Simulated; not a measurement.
# LuHf2O2: a trial structure relaxed, part 3 of 3

Aim: relax a trial structure of LuHf2O2 and see where it ends.

DFT PBE, scalar-relativistic, plane waves, PAW. The steps go on from the part before.

## 4. Final relaxation

The end of the coarse run is made exact in the group found at a tolerance of 0.06 Å and reduced to its primitive cell.

File input.yaml:

```yaml
crystal:
  lattice:
    - [5.4629825344, 0.0, 0.0]
    - [0.0, 5.4629825344, 0.0]
    - [0.0, 0.0, 3.9405050518]
  atoms:
    - { symbol: Lu, position: [0.5, 0.5, 0.0] }
    - { symbol: Hf, position: [0.5, 0.0, 0.0] }
    - { symbol: Hf, position: [0.0, 0.5, 0.0] }
    - { symbol: O, position: [0.0, 0.0, 0.5] }
    - { symbol: O, position: [0.5, 0.5, 0.5] }
basis:
  ecutwfc: 420
kpoints:
  mp_grid: { grid: [8, 8, 10] }
hamiltonian:
  xc: pbe
scf:
  occupations: { method: gaussian, width: 0.1 }
output:
  forces: true
  stress: true
  eigenvalues: true
relax:
  adjacent_minimum: "off"
  f_tol: 0.01
  max_steps: 80
  cell: { stress_tol: 0.05 }
```

Command:

```sh
$ dft run input.yaml --threads 1 --pin off --max-ram 2560MiB --backend cpu --events-out ev --progress --plain --runs-dir out
```

What it wrote, cut to the lines that bear on the results:

```text
Warning: RAYON_NUM_THREADS=1 ignored (pool sized by the plan → 1); use --threads N
[...]
Pseudopotentials: kind: paw
Pseudopotential: Lu, paw, valence charge 25, recommended cutoff 420 eV (normal), Lu.paw
Pseudopotential: Hf, paw, valence charge 26, recommended cutoff 420 eV (normal), Hf.paw
Pseudopotential: O, paw, valence charge 6, recommended cutoff 420 eV (normal), O.paw
Functional definition: PBE
[...]
Crystal: 5 atoms, lattice volume = 117.601 Å³
[...]
  cell:  # Å, volume = 118.7056 Å³
    - [5.491881263574729, -1.073749886944398e-34, 0.0]
    - [-1.073749886944398e-34, 5.491881263574729, 0.0]
    - [0.0, 0.0, 3.935762262558347]
  atoms:
    - { symbol: Lu, position: [0.5, 0.5, 0.0] }
    - { symbol: Hf, position: [0.5, 9.889418467585502e-37, 0.0] }
    - { symbol: Hf, position: [-1.6239216965811078e-36, 0.5, 0.0] }
    - { symbol: O, position: [-1.6626531005011546e-36, -1.0844793097613331e-37, 0.5000000000000001] }
    - { symbol: O, position: [0.5, 0.5, 0.5000000000000001] }
```

Run time: 2.9 min. Hardware: 1 thread of Intel Xeon Platinum 8259CL at 2.50GHz (Skylake/Cascade Lake), shared host; peak memory 0.75 GiB.

Step by step:

```
step  E - E(step 1) (eV/cell)  largest force component (eV/Å)  pressure (GPa)  volume (Å³)
   1                   0.0000                          0.0000            0.33       117.60
   2                  -0.0006                          0.0000           -0.09       118.98
   3                  -0.0011                          0.0000            0.00       118.71
   4                  -0.0029                          0.0000            0.02       118.71
```

Step 1 is the start. Step 4 repeats the geometry before it on a plane-wave basis chosen anew for that cell, so its energy need not be comparable with the rows above.

|  | before | after | change |
| --- | --- | --- | --- |
| a (Å) | 5.463 | 5.492 | +0.5 % |
| b (Å) | 5.463 | 5.492 | +0.5 % |
| c (Å) | 3.941 | 3.936 | -0.1 % |
| volume (Å³/atom) | 23.52 | 23.74 | +0.9 % |
| shortest distance (Å) | 1.970 | 1.968 | -0.1 % |
| space group (0.01 Å) | P4/mmm | P4/mmm | same |

Forces and stress were held to the start's 16 operations: a distortion of lower symmetry was not tested.

## 5. Results

The summary covers parts 1 to 3. Changes of volume or cell count from the first structure of part 1.

| quantity | value |
| --- | --- |
| symmetry at the end (tolerance 0.05 Å) | space group P4/mmm (No. 123) |
| conventional cell | a = 5.492 Å, b = 5.492 Å, c = 3.936 Å, α = 90.00°, β = 90.00°, γ = 90.00° |
| volume | 23.74 Å³/atom |
| energy over the elements (uncorrected; H, N, O, F and Cl as molecules) | +0.78 eV/atom |
| gap on the mesh | none (metal) |

In words: The space group P4/mmm (No. 123) is kept, and the volume per atom grows by 21.1 % from the first guess. With a positive formation energy it can't be a ground state. No finished test with a distortion of lower symmetry is shown, so the end may be a saddle point. Spin-orbit coupling is left out for Hf, Lu. The final runs have no spin polarisation, so no magnetic state was tried and one may lie lower.
